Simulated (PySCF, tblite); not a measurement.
# CH₂FP: metal-cation adducts, part 2 of 4

tblite 0.8.0 and PySCF 2.14.0. Atoms count from 0. The steps go on from the part before.

## (13) Harmonic vibrations with GFN2-xTB

The job: settings as JSON, then the geometry in Å.

```
{"job": {"kind": "ir", "xc": "GFN2-xTB", "basis": "xTB"}, "charge": 1, "multiplicity": 1}
F     -0.831339    -0.873894    -1.386481
C     -0.219331     0.009395    -0.441093
P      0.409432    -0.690049     0.931276
H     -0.280700     1.020301    -0.807915
H      0.846471     0.521458     1.479559
Li    -1.384519    -2.310719    -2.094378
```

The program printed:

```text
mode    cm-1     km/mol
  1      43.0     84.75
  2     129.2    102.22
  3     343.8     10.19
  4     517.8     94.06
  5     539.4     25.68
  6     669.8     10.44
  7     778.8    246.37
  8     897.3     40.32
  9    1080.5     33.54
 10    1214.8     24.98
 11    2301.1     45.27
 12    3083.7     18.76
ZPE 69.378  H(298)-E 86.156  G(298)-E -4.940 kJ/mol  S 305.54 J/(mol K)
```

Which atoms move in the most intense modes:

| cm⁻¹ | km/mol | atoms |
| --- | --- | --- |
| 43 | 84.8 | Li5 64 %, F0 19 %, P2 13 % |
| 129 | 102.2 | F0 40 %, Li5 28 %, C1 13 % |
| 518 | 94.1 | Li5 79 %, C1 12 % |
| 539 | 25.7 | H4 41 %, C1 32 %, H3 22 % |
| 779 | 246.4 | F0 41 %, H4 27 %, C1 23 % |
| 897 | 40.3 | H4 62 %, C1 27 % |
| 1080 | 33.5 | H3 58 %, C1 21 %, P2 15 % |
| 2301 | 45.3 | H4 97 % |

## (14) Geometry optimisation at PBE0-D3(BJ)/def2-SVP

This step treats CH₂FLiP+, `FC=P.[Li+]`.

Settings changed since step 13:

```diff
@@ -1,2 +1,2 @@
-{"job": {"kind": "ir", "xc": "GFN2-xTB", "basis": "xTB"}, "charge": 1, "multiplicity": 1}
+{"job": {"xc": "PBE0", "basis": "def2-SVP", "d3": "d3bj", "grid": 1, "kind": "geom"}, "charge": 1, "multiplicity": 1}
 F     -0.831339    -0.873894    -1.386481
```

The program printed:

```text
step   0  E = -487.26720046  max force = 0.017578
step   1  E = -487.26811910  max force = 0.004732
step   2  E = -487.26818417  max force = 0.003149
step   3  E = -487.26849128  max force = 0.001217
step   4  E = -487.26841720  max force = 0.003098
step   5  E = -487.26851558  max force = 0.001146
step   6  E = -487.26852959  max force = 0.000520
step   7  E = -487.26853241  max force = 0.000395
optimisation converged
```

Run time: 22 s. Hardware: 1 thread of Intel Xeon at 2.70GHz, shared host.

Relaxation path: (the energy doesn't fall at every step)

| step | energy from step 0 (eV) | largest force component (eV/Å) |
| --- | --- | --- |
| 0 | 0.0000 | 0.9039 |
| 1 | -0.0250 | 0.2433 |
| 2 | -0.0268 | 0.1619 |
| 3 | -0.0351 | 0.0626 |
| 4 | -0.0331 | 0.1593 |
| 5 | -0.0358 | 0.0589 |
| 6 | -0.0362 | 0.0267 |
| 7 | -0.0362 | 0.0203 |

Distances of close pairs at the start and the end, largest changes first:

| bond | before (Å) | after (Å) | change (Å) |
| --- | --- | --- | --- |
| F0–Li5 | 1.695 | 1.757 | +0.062 |
| P2–H4 | 1.400 | 1.426 | +0.027 |
| F0–C1 | 1.431 | 1.408 | -0.024 |
| C1–H3 | 1.077 | 1.094 | +0.016 |
| C1–P2 | 1.664 | 1.663 | -0.001 |

The final coordinates are the input of the step that follows.

| at the end point | value |
| --- | --- |
| point group (found at 0.08 Å tolerance) | C1 |
| rotational constants (GHz, main isotopes) | 23.573, 3.744, 3.239 |

## (15) Harmonic vibrations (CH2FLiP+): PBE0-D3(BJ)/def2-SVP

The job: settings as JSON, then the geometry in Å.

```
{"job": {"xc": "PBE0", "basis": "def2-SVP", "d3": "d3bj", "grid": 2, "kind": "hessian"}, "charge": 1, "multiplicity": 1}
F     -1.257036    -0.749084    -1.004913
C     -0.223160    -0.012387    -0.396887
P      0.828834    -0.812319     0.612599
H     -0.314669     1.028295    -0.720166
H      1.556194     0.388887     0.862306
Li    -2.052202    -2.166389    -1.672823
```

The program printed:

```text
coarse grid: 6112 points
cycle   1  E = -487.1925277935  dE =  3.954e-01  |g| = 3.943e-01  |ddm| = 2.332e+00
cycle   2  E = -487.1538858007  dE =  3.864e-02  |g| = 5.850e-01  |ddm| = 6.292e-01
cycle   3  E = -487.2203607724  dE = -6.647e-02  |g| = 7.441e-02  |ddm| = 4.483e-01
cycle   4  E = -487.2214030044  dE = -1.042e-03  |g| = 5.041e-02  |ddm| = 1.256e-01
cycle   5  E = -487.2221245102  dE = -7.215e-04  |g| = 4.274e-03  |ddm| = 4.944e-02
cycle   6  E = -487.2221292253  dE = -4.715e-06  |g| = 5.364e-04  |ddm| = 5.278e-03
final grid: 56336 points
cycle   7  E = -487.2684964340  dE = -7.976e-05  |g| = 7.074e-03  |ddm| = 2.078e-02
cycle   8  E = -487.2684600497  dE =  3.638e-05  |g| = 1.289e-02  |ddm| = 1.833e-02
cycle   9  E = -487.2685090169  dE = -4.897e-05  |g| = 1.144e-03  |ddm| = 1.398e-02
cycle  10  E = -487.2685093437  dE = -3.268e-07  |g| = 5.621e-04  |ddm| = 1.540e-03
cycle  11  E = -487.2685094021  dE = -5.839e-08  |g| = 5.837e-05  |ddm| = 3.477e-04
cycle  12  E = -487.2685094030  dE = -8.268e-10  |g| = 7.192e-06  |ddm| = 8.725e-05
cycle  13  E = -487.2685094030  dE = -1.546e-11  |g| = 1.793e-06  |ddm| = 1.216e-05
converged SCF energy = -487.2685094030

mode    cm-1
  1      51.4
  2      78.4
  3     367.4
  4     522.9
  5     618.6
  6     800.4
  7     807.9
  8     938.9
  9    1112.8
 10    1333.2
 11    2438.6
 12    3254.3
ZPE 73.719  H(298)-E 90.313  G(298)-E -0.636 kJ/mol  S 305.04 J/(mol K)
```

Wall time 60 s (1 thread of Intel Xeon at 2.70GHz, shared host); peak memory 0.97 GiB.

Zero-point energy 73.72 kJ/mol (xTB gave 69.38).

## (16) Single point (CH₂FLiP+): PBE0-D3(BJ)/def2-TZVP

Geometry: PBE0-D3(BJ)/def2-SVP.

The job: settings as JSON, then the geometry in Å.

```
{"job": {"kind": "sp", "xc": "PBE0", "basis": "def2-TZVP", "d3": "d3bj", "grid": 2}, "charge": 1, "multiplicity": 1}
F     -1.257036    -0.749084    -1.004913
C     -0.223160    -0.012387    -0.396887
P      0.828834    -0.812319     0.612599
H     -0.314669     1.028295    -0.720166
H      1.556194     0.388887     0.862306
Li    -2.052202    -2.166389    -1.672823
```

The program printed:

```text
coarse grid: 6112 points
cycle   1  E = -487.5267236455  dE =  4.176e-01  |g| = 4.254e-01  |ddm| = 1.785e+00
cycle   2  E = -487.4919031186  dE =  3.482e-02  |g| = 6.185e-01  |ddm| = 4.560e-01
cycle   3  E = -487.5545079012  dE = -6.260e-02  |g| = 7.708e-02  |ddm| = 3.002e-01
cycle   4  E = -487.5553490799  dE = -8.412e-04  |g| = 5.056e-02  |ddm| = 8.002e-02
cycle   5  E = -487.5560545455  dE = -7.055e-04  |g| = 6.959e-03  |ddm| = 3.705e-02
cycle   6  E = -487.5560645458  dE = -1.000e-05  |g| = 1.079e-03  |ddm| = 5.409e-03
cycle   7  E = -487.5560648642  dE = -3.184e-07  |g| = 2.829e-04  |ddm| = 9.389e-04
final grid: 56336 points
cycle   8  E = -487.5525575574  dE = -2.779e-04  |g| = 9.433e-03  |ddm| = 5.013e-02
cycle   9  E = -487.5525108816  dE =  4.668e-05  |g| = 1.579e-02  |ddm| = 1.525e-02
cycle  10  E = -487.5525738844  dE = -6.300e-05  |g| = 2.078e-03  |ddm| = 1.168e-02
cycle  11  E = -487.5525749982  dE = -1.114e-06  |g| = 9.672e-04  |ddm| = 1.883e-03
cycle  12  E = -487.5525751701  dE = -1.719e-07  |g| = 1.375e-04  |ddm| = 4.581e-04
cycle  13  E = -487.5525751735  dE = -3.415e-09  |g| = 3.029e-05  |ddm| = 9.863e-05
converged SCF energy = -487.5525751735
```

Run time: 5.6 s. Hardware: 1 thread of Intel Xeon at 2.70GHz, shared host.

## (17) Relaxing the molecule with GFN2-xTB

This step treats CH2FLiP+, `FC=P.[Li+]`.

The job: settings as JSON, then the geometry in Å.

```
{"job": {"kind": "relax", "xc": "GFN2-xTB", "basis": "xTB"}, "charge": 1, "multiplicity": 1}
F     -0.807800    -0.904500    -1.247000
C     -0.239700    -0.074500    -0.408800
P      0.466900    -0.649600     1.049100
H     -0.249500     0.970900    -0.761500
H      0.866500     0.670000     1.428800
Li     0.663300    -2.811700     2.193800
```

The program printed:

```text
step      E/eV     max force
  0    -278.48609    2.090
  1    -278.54940    0.563
  2    -278.56145    0.259
  3    -278.56403    0.171
  4    -278.56579    0.170
  5    -278.57253    0.306
  6    -278.57745    0.332
  7    -278.58145    0.240
  8    -278.58505    0.215
  9    -278.58997    0.300
 10    -278.59509    0.289
 11    -278.60006    0.207
 12    -278.60427    0.208
 13    -278.60951    0.287
 14    -278.62409    0.438
 15    -278.64904    0.614
 16    -278.62091    0.667
 17    -278.60475    0.342
 18    -278.62638    0.454
 19    -278.64960    0.674
 20    -278.66340    1.021
 21    -278.66342    1.082
 22    -278.66304    1.094
 23    -278.66342    1.082
 24    -278.66343    1.082
 25    -278.66450    1.068
 26    -278.66615    1.054
 27    -278.67127    1.046
 28    -278.68430    1.251
 29    -278.71034    1.400
 30    -278.68610    1.215
 31    -278.66031    1.113
 32    -278.68688    1.166
 33    -278.71573    1.286
 34    -278.68625    1.185
 35    -278.65624    1.166
 36    -278.68808    1.189
 37    -278.72046    1.323
 38    -278.68686    1.219
 39    -278.65379    1.183
 40    -278.68906    1.200
 41    -278.72434    1.340
 42    -278.68794    1.227
 43    -278.65265    1.184
 44    -278.68991    1.208
 45    -278.72729    1.347
 46    -278.68902    1.227
 47    -278.65210    1.181
 48    -278.69061    1.213
 49    -278.72951    1.353
 50    -278.68995    1.228
 51    -278.65178    1.177
 52    -278.69120    1.215
 53    -278.73125    1.357
 54    -278.69073    1.226
 55    -278.65158    1.175
 56    -278.69171    1.217
 57    -278.73265    1.359
 58    -278.69138    1.225
 59    -278.65146    1.171
 60    -278.69218    1.218
 61    -278.73383    1.360
 62    -278.69195    1.224
 63    -278.65138    1.167
 64    -278.69260    1.218
 65    -278.73484    1.360
 66    -278.69244    1.222
 67    -278.65134    1.164
 68    -278.69300    1.218
 69    -278.73573    1.359
 70    -278.69288    1.221
 71    -278.65133    1.162
 72    -278.69336    1.216
 73    -278.73650    1.358
 74    -278.69327    1.218
 75    -278.65134    1.159
 76    -278.69370    1.215
 77    -278.73720    1.357
 78    -278.69363    1.217
 79    -278.65136    1.156
 80    -278.69400    1.213
 81    -278.73782    1.355
 82    -278.69395    1.215
 83    -278.65139    1.154
 84    -278.69429    1.212
 85    -278.73837    1.353
 86    -278.69425    1.213
 87    -278.65142    1.152
 88    -278.69455    1.210
 89    -278.73888    1.351
 90    -278.69452    1.211
 91    -278.65146    1.150
 92    -278.69480    1.208
 93    -278.73934    1.349
 94    -278.69477    1.209
 95    -278.65151    1.148
 96    -278.69502    1.207
 97    -278.73976    1.347
 98    -278.69500    1.208
 99    -278.65155    1.146
100    -278.69524    1.206
101    -278.74014    1.346
102    -278.69521    1.206
103    -278.65161    1.145
104    -278.69544    1.204
105    -278.74049    1.344
106    -278.69542    1.205
107    -278.65164    1.142
108    -278.69558    1.201
109    -278.74075    1.340
110    -278.69551    1.202
111    -278.65163    1.139
112    -278.69574    1.197
113    -278.74109    1.334
114    -278.69581    1.196
115    -278.65183    1.133
116    -278.69609    1.190
117    -278.74163    1.325
118    -278.69633    1.185
119    -278.65231    1.124
120    -278.69655    1.176
121    -278.74233    1.302
122    -278.69709    1.158
123    -278.65311    1.095
124    -278.69750    1.144
125    -278.74332    1.272
126    -278.69787    1.133
127    -278.65387    1.071
128    -278.69814    1.122
129    -278.74391    1.251
130    -278.69840    1.114
131    -278.65438    1.055
132    -278.69854    1.107
133    -278.74421    1.236
134    -278.69868    1.101
135    -278.65467    1.045
136    -278.69881    1.096
137    -278.74444    1.225
138    -278.69890    1.091
139    -278.65486    1.036
140    -278.69899    1.087
141    -278.74461    1.216
142    -278.69905    1.084
143    -278.65500    1.029
144    -278.69913    1.080
145    -278.74475    1.208
146    -278.69918    1.078
147    -278.65511    1.024
148    -278.69924    1.074
149    -278.74486    1.203
150    -278.69927    1.072
151    -278.65519    1.019
152    -278.69932    1.070
153    -278.74494    1.198
154    -278.69935    1.067
155    -278.65526    1.016
156    -278.69939    1.066
157    -278.74501    1.194
158    -278.69941    1.065
159    -278.65532    1.013
160    -278.69944    1.063
161    -278.74507    1.191
162    -278.69946    1.062
163    -278.65536    1.011
164    -278.69949    1.061
165    -278.74512    1.189
166    -278.69951    1.061
167    -278.65541    1.009
168    -278.69954    1.059
169    -278.74518    1.187
170    -278.69956    1.059
171    -278.65545    1.007
172    -278.69959    1.058
173    -278.74523    1.186
174    -278.69960    1.058
175    -278.65549    1.007
176    -278.69964    1.058
177    -278.74529    1.185
178    -278.69965    1.058
179    -278.65554    1.006
180    -278.69968    1.057
181    -278.74534    1.185
182    -278.69970    1.058
183    -278.65558    1.006
184    -278.69974    1.058
185    -278.74541    1.186
186    -278.69975    1.059
187    -278.65563    1.007
188    -278.69979    1.060
189    -278.74547    1.187
190    -278.69981    1.061
191    -278.65569    1.009
192    -278.69984    1.061
193    -278.74553    1.189
194    -278.69986    1.063
195    -278.65574    1.011
196    -278.69990    1.064
197    -278.74559    1.193
198    -278.69992    1.066
199    -278.65580    1.014
200    -278.69995    1.067
201    -278.74565    1.196
202    -278.69998    1.069
203    -278.65586    1.016
204    -278.70001    1.071
205    -278.74571    1.200
206    -278.70004    1.073
207    -278.65593    1.020
208    -278.70007    1.076
209    -278.74576    1.204
210    -278.70010    1.078
211    -278.65600    1.024
212    -278.70014    1.079
213    -278.74583    1.208
214    -278.70018    1.081
215    -278.65609    1.027
216    -278.70023    1.082
217    -278.74592    1.211
218    -278.70028    1.084
219    -278.65620    1.029
220    -278.70032    1.086
221    -278.74601    1.214
222    -278.70038    1.086
223    -278.65632    1.031
224    -278.70046    1.088
225    -278.74615    1.216
226    -278.70053    1.088
227    -278.65649    1.031
228    -278.70062    1.087
229    -278.74632    1.215
230    -278.70071    1.087
231    -278.65669    1.030
232    -278.70079    1.086
233    -278.74646    1.214
234    -278.70087    1.085
235    -278.65688    1.027
236    -278.70094    1.083
237    -278.74655    1.210
238    -278.70100    1.082
239    -278.65704    1.025
240    -278.70102    1.082
241    -278.65704    1.025
242    -278.61360    1.026
243    -278.65574    1.066
244    -278.69766    1.181
245    -278.74112    1.338
246    -278.69738    1.189
247    -278.65425    1.119
248    -278.69771    1.178
249    -278.74240    1.305
250    -278.69776    1.172
251    -278.65413    1.106
252    -278.69800    1.163
253    -278.74312    1.285
254    -278.69811    1.154
255    -278.65425    1.090
256    -278.69828    1.144
257    -278.74359    1.266
258    -278.69841    1.136
259    -278.65448    1.076
260    -278.69854    1.128
261    -278.74389    1.250
262    -278.69867    1.124
263    -278.65475    1.065
264    -278.69879    1.119
265    -278.74415    1.241
266    -278.69893    1.116
267    -278.65505    1.059
268    -278.69905    1.113
269    -278.74440    1.236
270    -278.69920    1.113
271    -278.65534    1.053
272    -278.69927    1.104
273    -278.74465    1.232
274    -278.69952    1.119
275    -278.65553    1.035
276    -278.69912    1.060
277    -278.74461    1.204
278    -278.69965    1.101
279    -278.65578    1.030
280    -278.69955    1.077
281    -278.74487    1.205
282    -278.69982    1.090
283    -278.65607    1.029
284    -278.69986    1.083
285    -278.74509    1.206
286    -278.70003    1.086
287    -278.65633    1.027
288    -278.70007    1.082
289    -278.74526    1.204
290    -278.70021    1.084
291    -278.65656    1.025
292    -278.70023    1.078
293    -278.74538    1.200
294    -278.70039    1.081
295    -278.65676    1.021
296    -278.70030    1.071
297    -278.74547    1.197
298    -278.70060    1.082
299    -278.65689    1.015
300    -278.70024    1.064
301    -278.74534    1.189
302    -278.70054    1.071
303    -278.65705    1.014
304    -278.70050    1.068
305    -278.74546    1.189
306    -278.70062    1.070
307    -278.65722    1.013
308    -278.70063    1.069
309    -278.74553    1.191
310    -278.70071    1.070
311    -278.65738    1.015
312    -278.70073    1.071
313    -278.74559    1.193
314    -278.70081    1.072
315    -278.65754    1.016
316    -278.70082    1.074
317    -278.74566    1.195
318    -278.70095    1.074
319    -278.65768    1.019
320    -278.70083    1.080
321    -278.74574    1.198
322    -278.70119    1.072
323    -278.65771    1.026
324    -278.70075    1.091
325    -278.74549    1.211
326    -278.70093    1.088
327    -278.65780    1.030
328    -278.70100    1.091
329    -278.74570    1.215
330    -278.70106    1.094
331    -278.65795    1.036
332    -278.70113    1.099
333    -278.74580    1.228
334    -278.70110    1.110
335    -278.65799    1.049
336    -278.70108    1.121
337    -278.74515    1.273
338    -278.69967    1.190
339    -278.65694    1.096
340    -278.69772    1.138
341    -278.74133    1.293
342    -278.69710    1.164
343    -278.65297    1.107
344    -278.69673    1.164
345    -278.74130    1.277
346    -278.69637    1.164
347    -278.65196    1.108
348    -278.69647    1.157
349    -278.74164    1.264
350    -278.69647    1.151
351    -278.70148    0.753
352    -278.71466    0.498
353    -278.72733    0.473
354    -278.75723    0.881
355    -278.78670    0.980
356    -278.81513    0.693
357    -278.82612    0.246
358    -278.82909    0.213
359    -278.83151    0.244
360    -278.84053    0.395
361    -278.85400    0.544
362    -278.87782    0.570
363    -278.90465    0.871
364    -278.92809    0.642
365    -278.98657    0.759
366    -279.00642    0.539
367    -278.95728    1.024
368    -279.02738    0.466
369    -279.03401    0.148
370    -279.03584    0.092
371    -279.03662    0.079
372    -279.03716    0.093
373    -279.03813    0.083
374    -279.03853    0.051
375    -279.03872    0.039
376    -279.03884    0.047
377    -279.03898    0.050
378    -279.03907    0.033
379    -279.03911    0.019
380    -279.03913    0.014
381    -279.03915    0.022
382    -279.03919    0.032
383    -279.03924    0.038
384    -279.03932    0.036
385    -279.03939    0.030
386    -279.03944    0.028
387    -279.03947    0.025
388    -279.03950    0.016
389    -279.03952    0.018
390    -279.03953    0.013
391    -279.03954    0.007
```

Along the way: (not every step is listed) (the energy doesn't fall at every step)

| step | energy from step 0 (eV) | largest force (eV/Å) |
| --- | --- | --- |
| 0 | 0.0000 | 2.0901 |
| 1 | -0.0633 | 0.5632 |
| 2 | -0.0754 | 0.2587 |
| 3 | -0.0779 | 0.1709 |
| 4 | -0.0797 | 0.1696 |
| 5 | -0.0864 | 0.3062 |
| 6 | -0.0914 | 0.3316 |
| 7 | -0.0954 | 0.2397 |
| 8 | -0.0990 | 0.2155 |
| 45 | -0.2412 | 1.3475 |
| 82 | -0.2079 | 1.2153 |
| 119 | -0.1662 | 1.1237 |
| 156 | -0.2133 | 1.0661 |
| 193 | -0.2594 | 1.1894 |
| 230 | -0.2146 | 1.0868 |
| 267 | -0.1690 | 1.0589 |
| 304 | -0.2144 | 1.0683 |
| 341 | -0.2552 | 1.2929 |
| 378 | -0.5530 | 0.0328 |
| 386 | -0.5534 | 0.0279 |
| 387 | -0.5534 | 0.0248 |
| 388 | -0.5534 | 0.0163 |
| 389 | -0.5534 | 0.0176 |
| 390 | -0.5534 | 0.0130 |
| 391 | -0.5534 | 0.0068 |

Close pairs (by a distance rule), those that changed most:

| bond | before (Å) | after (Å) | change (Å) |
| --- | --- | --- | --- |
| F0–Li5 | 4.200 | 1.762 | -2.438 |
| P2–Li5 | 2.454 | 2.845 | +0.391 |
| F0–C1 | 1.309 | 1.404 | +0.095 |
| C1–P2 | 1.719 | 1.662 | -0.057 |
| P2–H4 | 1.430 | 1.395 | -0.035 |
| C1–H3 | 1.103 | 1.080 | -0.024 |

The next job starts from the end point, and lists it.

## (18) Infrared spectrum with GFN2-xTB

The job: settings as JSON, then the geometry in Å.

```
{"job": {"kind": "ir", "xc": "GFN2-xTB", "basis": "xTB"}, "charge": 1, "multiplicity": 1}
F     -0.485856    -1.500059    -0.404967
C     -0.144886    -0.193551    -0.019342
P      0.604405    -0.084986     1.460008
H     -0.438158     0.524426    -0.770469
H      0.767877     1.300310     1.471925
Li    -0.044547    -2.760713     0.743934
```

The program printed:

```text
mode    cm-1     km/mol
  1     104.5     83.68
  2     130.9     94.92
  3     352.2     13.14
  4     457.4     84.15
  5     560.5     29.59
  6     671.2     16.47
  7     794.7    115.63
  8     917.7     65.16
  9    1064.4     33.32
 10    1230.3     32.89
 11    2328.0     21.14
 12    3060.2     33.01
ZPE 69.814  H(298)-E 86.297  G(298)-E -3.918 kJ/mol  S 302.59 J/(mol K)
```

The strongest bands and the atoms that carry them (share of the mass-weighted mode):

| cm⁻¹ | km/mol | atoms |
| --- | --- | --- |
| 104 | 83.7 | Li5 76 %, P2 15 % |
| 131 | 94.9 | F0 27 %, Li5 25 %, C1 23 %, H3 12 % |
| 457 | 84.2 | Li5 66 %, F0 30 % |
| 795 | 115.6 | H4 56 %, F0 25 %, C1 12 % |
| 918 | 65.2 | C1 42 %, H4 34 %, F0 15 % |
| 1064 | 33.3 | H3 65 %, C1 16 %, P2 12 % |
| 1230 | 32.9 | C1 57 %, H3 30 %, P2 11 % |
| 3060 | 33.0 | H3 92 % |

## (19) Optimising the geometry at PBE0-D3(BJ)/def2-SVP

This step treats CH₂FLiP+, `FC=P.[Li+]`.

Settings changed since step 18:

```diff
@@ -1,2 +1,2 @@
-{"job": {"kind": "ir", "xc": "GFN2-xTB", "basis": "xTB"}, "charge": 1, "multiplicity": 1}
+{"job": {"xc": "PBE0", "basis": "def2-SVP", "d3": "d3bj", "grid": 1, "kind": "geom"}, "charge": 1, "multiplicity": 1}
 F     -0.485856    -1.500059    -0.404967
```

The program printed:

```text
step   0  E = -487.26565164  max force = 0.014678
step   1  E = -487.26717388  max force = 0.002131
step   2  E = -487.26727665  max force = 0.001545
step   3  E = -487.26737500  max force = 0.002209
step   4  E = -487.26764003  max force = 0.003277
step   5  E = -487.26764198  max force = 0.012592
step   6  E = -487.26827751  max force = 0.002299
step   7  E = -487.26852284  max force = 0.001079
step   8  E = -487.26856784  max force = 0.000836
step   9  E = -487.26863606  max force = 0.000429
step  10  E = -487.26862770  max force = 0.000471
step  11  E = -487.26858542  max force = 0.001396
step  12  E = -487.26862891  max force = 0.000320
step  13  E = -487.26863067  max force = 0.000265
optimisation converged
```

Run time: 40 s. Hardware: 1 thread of Intel Xeon at 2.70GHz, shared host.

Step by step: (the energy doesn't fall at every step)

| step | energy from step 0 (eV) | largest force component (eV/Å) |
| --- | --- | --- |
| 0 | 0.0000 | 0.7548 |
| 1 | -0.0414 | 0.1096 |
| 2 | -0.0442 | 0.0794 |
| 3 | -0.0469 | 0.1136 |
| 4 | -0.0541 | 0.1685 |
| 5 | -0.0542 | 0.6475 |
| 6 | -0.0715 | 0.1182 |
| 7 | -0.0781 | 0.0555 |
| 8 | -0.0794 | 0.0430 |
| 9 | -0.0812 | 0.0221 |
| 10 | -0.0810 | 0.0242 |
| 11 | -0.0798 | 0.0718 |
| 12 | -0.0810 | 0.0165 |
| 13 | -0.0811 | 0.0136 |

Close pairs (by a distance rule), those that changed most:

| bond | before (Å) | after (Å) | change (Å) |
| --- | --- | --- | --- |
| P2–Li5 | 2.845 | 3.955 | +1.110 |
| P2–H4 | 1.395 | 1.426 | +0.031 |
| C1–H3 | 1.080 | 1.094 | +0.014 |
| F0–Li5 | 1.762 | 1.753 | -0.009 |
| F0–C1 | 1.404 | 1.408 | +0.003 |
| C1–P2 | 1.662 | 1.663 | +0.001 |

The final coordinates are the input of the step that follows.

| at the end point | value |
| --- | --- |
| point group (found at 0.08 Å tolerance) | Cs |
| rotational constants (GHz, main isotopes) | 24.360, 3.704, 3.215 |

(Part 2 of 4 ends here.)
